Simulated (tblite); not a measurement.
# C3H7FGe (SMILES C=C(F)[CH2][GeH3]), step by step

Aim: the energy (GFN1-xTB), then a single-point energy (GFN1-xTB), then a single-point energy (GFN1-xTB) of C3H7FGe. The setting varied is the electronic temperature. Input form: an ASE script.

The results are computed with tblite 0.8.0.

9 further runs of the same task are left out: 9 set aside as unsound or not needed.

### Step 1. The system as given

C3H7FGe has 12 atoms, charge 0, and is taken as a singlet. SMILES: `C=C(F)[CH2][GeH3]`. Geometry: a GFN2-xTB relaxation, a rough one for these elements and not checked as a minimum. This is one conformer, not always the lowest.

Bond lengths: C1–C2 1.318 Å, C2–F3 1.365 Å, C2–C4 1.480 Å, C4–Ge5 1.985 Å, C1–H6 1.073 Å, C1–H7 1.075 Å, C4–H8 1.088 Å, C4–H9 1.093 Å, Ge5–H10 1.493 Å, Ge5–H11 1.489 Å, Ge5–H12 1.497 Å. Some angles: C1–C2–F3 119.2°, C1–C2–C4 129.8°, F3–C2–C4 110.9°, C2–C4–Ge5 107.7°, C2–C1–H6 120.8°, C2–C1–H7 121.4°, C2–C4–H8 110.4°, C2–C4–H9 109.7°, Ge5–C4–H8 112.8°, Ge5–C4–H9 108.2°.

### Step 2. A single-point energy at GFN1-xTB (electronic temperature 50 K) (run 1)

The input, run.py:

```python
import json
import numpy as np
from ase import Atoms
from tblite.ase import TBLite
from ase.units import kJ, mol as mol_
from ase.units import Debye

atoms = Atoms(
    symbols=["C", "C", "F", "C", "Ge", "H", "H", "H", "H", "H", "H", "H"],
    positions=[
        [-1.531160, -0.049710, 1.534330],
        [-0.374960, -0.205690, 0.921850],
        [0.773160, 0.161930, 1.561990],
        [-0.084430, -0.691220, -0.445470],
        [1.219770, 0.559570, -1.267290],
        [-2.449240, -0.320620, 1.050250],
        [-1.587150, 0.347350, 2.531610],
        [-1.004270, -0.778570, -1.019410],
        [0.377860, -1.680300, -0.394190],
        [0.746040, 1.966920, -1.114720],
        [2.559060, 0.428480, -0.631060],
        [1.355330, 0.261850, -2.727900],
    ],
)
start = atoms.get_positions()

atoms.calc = TBLite(method="GFN1-xTB", electronic_temperature=50)
print(f"Potential energy: {atoms.get_potential_energy() / (kJ / mol_):.6f} kJ/mol")
print(f"Dipole: {np.linalg.norm(atoms.get_dipole_moment()) / Debye:.4f} D")
print("Charges:", np.round(atoms.get_charges(), 4))
json.dump(dict(energy=atoms.get_potential_energy(), forces=atoms.get_forces().tolist(), dipole=atoms.get_dipole_moment().tolist(), charges=atoms.get_charges().tolist(),
               symbols=atoms.get_chemical_symbols(), start=start.tolist(), final=atoms.positions.tolist()), open("results.json", "w"))
```

Run with:

```bash
$ python run.py
```

Standard output:

```text
------------------------------------------------------------
  cycle        total energy    energy error   density error
------------------------------------------------------------
      1     -16.70116526510  -1.6874025E+01   5.3838222E-01
      2     -16.85388611593  -1.5272085E-01   2.9584251E-01
      3     -16.83762260874   1.6263507E-02   1.6699801E-01
      4     -16.89133140652  -5.3708798E-02   1.8677760E-02
      5     -16.89202886240  -6.9745587E-04   8.2523935E-03
      6     -16.89211312714  -8.4264741E-05   3.1027664E-03
      7     -16.89211390309  -7.7595495E-07   6.8514310E-04
      8     -16.89211462548  -7.2238888E-07   2.7924512E-04
      9     -16.89211486231  -2.3682427E-07   5.5128148E-05
     10     -16.89211486462  -2.3167672E-09   1.9859263E-05
------------------------------------------------------------

 total:                                   0.009 sec
Potential energy: -44350.241475 kJ/mol
Dipole: 2.3224 D
Charges: [-0.1439  0.2607 -0.2414 -0.1391  0.127   0.0501  0.0619  0.0584  0.0693
 -0.0354 -0.0247 -0.043 ]
```

It took 0.27 s on 1 thread of Arm Neoverse N1, shared host.

### Step 3. A single-point energy at GFN1-xTB (run 2)

The input, calc.py:

```python
"""GFN1-xTB single point with ASE"""
import json
import numpy as np
from ase import Atoms
from tblite.ase import TBLite
from ase.units import kcal, mol as mol_
from ase.units import Debye

molecule = Atoms(
    symbols=["C", "C", "F", "C", "Ge", "H", "H", "H", "H", "H", "H", "H"],
    positions=[
        [-1.531160, -0.049710, 1.534330],
        [-0.374960, -0.205690, 0.921850],
        [0.773160, 0.161930, 1.561990],
        [-0.084430, -0.691220, -0.445470],
        [1.219770, 0.559570, -1.267290],
        [-2.449240, -0.320620, 1.050250],
        [-1.587150, 0.347350, 2.531610],
        [-1.004270, -0.778570, -1.019410],
        [0.377860, -1.680300, -0.394190],
        [0.746040, 1.966920, -1.114720],
        [2.559060, 0.428480, -0.631060],
        [1.355330, 0.261850, -2.727900],
    ],
)
start = molecule.get_positions()

molecule.calc = TBLite(method="GFN1-xTB", multiplicity=1, electronic_temperature=300)
print(f"Potential energy: {molecule.get_potential_energy() / (kcal / mol_):.6f} kcal/mol")
print(f"Dipole: {np.linalg.norm(molecule.get_dipole_moment()) / Debye:.4f} D")
print("Charges:", np.round(molecule.get_charges(), 4))
json.dump(dict(energy=molecule.get_potential_energy(), forces=molecule.get_forces().tolist(), dipole=molecule.get_dipole_moment().tolist(), charges=molecule.get_charges().tolist(),
               symbols=molecule.get_chemical_symbols(), start=start.tolist(), final=molecule.positions.tolist()), open("results.json", "w"))
```

Run with:

```bash
$ python calc.py
```

Standard output:

```text
------------------------------------------------------------
  cycle        total energy    energy error   density error
------------------------------------------------------------
      1     -16.70116526510  -1.6874025E+01   5.3838222E-01
      2     -16.85388611593  -1.5272085E-01   2.9584251E-01
      3     -16.83762260874   1.6263507E-02   1.6699801E-01
      4     -16.89133140652  -5.3708798E-02   1.8677760E-02
      5     -16.89202886240  -6.9745587E-04   8.2523935E-03
      6     -16.89211312714  -8.4264741E-05   3.1027664E-03
      7     -16.89211390309  -7.7595495E-07   6.8514310E-04
      8     -16.89211462548  -7.2238888E-07   2.7924512E-04
      9     -16.89211486231  -2.3682427E-07   5.5128148E-05
     10     -16.89211486462  -2.3167672E-09   1.9859263E-05
------------------------------------------------------------

 total:                                   0.009 sec
Potential energy: -10599.962112 kcal/mol
Dipole: 2.3224 D
Charges: [-0.1439  0.2607 -0.2414 -0.1391  0.127   0.0501  0.0619  0.0584  0.0693
 -0.0354 -0.0247 -0.043 ]
```

Wall time 0.28 s (1 thread of Arm Neoverse N1, shared host).

### Step 4. A single-point energy at GFN1-xTB (electronic temperature 1000 K) (run 3)

The input, calc.py:

```python
import json
import numpy as np
from ase import Atom, Atoms
from tblite.ase import TBLite
from ase.units import kcal, mol as mol_
from ase.units import Debye

mol = Atoms([
    Atom("C", (-1.531160, -0.049710, 1.534330)),
    Atom("C", (-0.374960, -0.205690, 0.921850)),
    Atom("F", (0.773160, 0.161930, 1.561990)),
    Atom("C", (-0.084430, -0.691220, -0.445470)),
    Atom("Ge", (1.219770, 0.559570, -1.267290)),
    Atom("H", (-2.449240, -0.320620, 1.050250)),
    Atom("H", (-1.587150, 0.347350, 2.531610)),
    Atom("H", (-1.004270, -0.778570, -1.019410)),
    Atom("H", (0.377860, -1.680300, -0.394190)),
    Atom("H", (0.746040, 1.966920, -1.114720)),
    Atom("H", (2.559060, 0.428480, -0.631060)),
    Atom("H", (1.355330, 0.261850, -2.727900)),
])
start = mol.get_positions()

mol.calc = TBLite(method="GFN1-xTB", charge=0, electronic_temperature=1000)
print(f"Potential energy: {mol.get_potential_energy() / (kcal / mol_):.6f} kcal/mol")
print(f"Dipole: {np.linalg.norm(mol.get_dipole_moment()) / Debye:.4f} D")
for a, q in zip(mol, mol.get_charges()):
    print(f"{a.symbol}{a.index + 1} {q:+.4f}")
json.dump(dict(energy=mol.get_potential_energy(), forces=mol.get_forces().tolist(), dipole=mol.get_dipole_moment().tolist(), charges=mol.get_charges().tolist(),
               symbols=mol.get_chemical_symbols(), start=start.tolist(), final=mol.positions.tolist()), open("results.json", "w"))
```

Run with:

```bash
$ python calc.py
```

Standard output:

```text
------------------------------------------------------------
  cycle        total energy    energy error   density error
------------------------------------------------------------
      1     -16.70116526510  -1.6874025E+01   5.3838222E-01
      2     -16.85388611591  -1.5272085E-01   2.9584251E-01
      3     -16.83762260869   1.6263507E-02   1.6699802E-01
      4     -16.89133140653  -5.3708798E-02   1.8677760E-02
      5     -16.89202886240  -6.9745587E-04   8.2523935E-03
      6     -16.89211312714  -8.4264741E-05   3.1027664E-03
      7     -16.89211390309  -7.7595495E-07   6.8514310E-04
      8     -16.89211462548  -7.2238888E-07   2.7924512E-04
      9     -16.89211486231  -2.3682427E-07   5.5128148E-05
     10     -16.89211486462  -2.3167743E-09   1.9859263E-05
------------------------------------------------------------

 total:                                   0.009 sec
Potential energy: -10599.962112 kcal/mol
Dipole: 2.3224 D
C1 -0.1439
C2 +0.2607
F3 -0.2414
C4 -0.1391
Ge5 +0.1270
H6 +0.0501
H7 +0.0619
H8 +0.0584
H9 +0.0693
H10 -0.0354
H11 -0.0247
H12 -0.0430
```

It took 0.28 s on 1 thread of Arm Neoverse N1, shared host.

### Step 5. Outcome

| quantity | value |
| --- | --- |
| run 1, GFN1-xTB: total energy | -16.89211 Eh |
| run 1, GFN1-xTB: dipole moment | 2.32 D |
| run 1, GFN1-xTB: largest force on an atom | 0.543 eV/Å |

**Reading.** The largest force (run 1, GFN1-xTB) is 0.54 eV/Å: the shape isn't a stationary point for this species at this level. The largest force (run 3, GFN1-xTB) is 0.54 eV/Å: the shape isn't a stationary point for this species at this level. The largest force (run 2, GFN1-xTB) is 0.54 eV/Å: the shape isn't a stationary point for this species at this level. Mulliken charges (run 3, GFN1-xTB) run from -0.24 on F3 to +0.26 on C2.
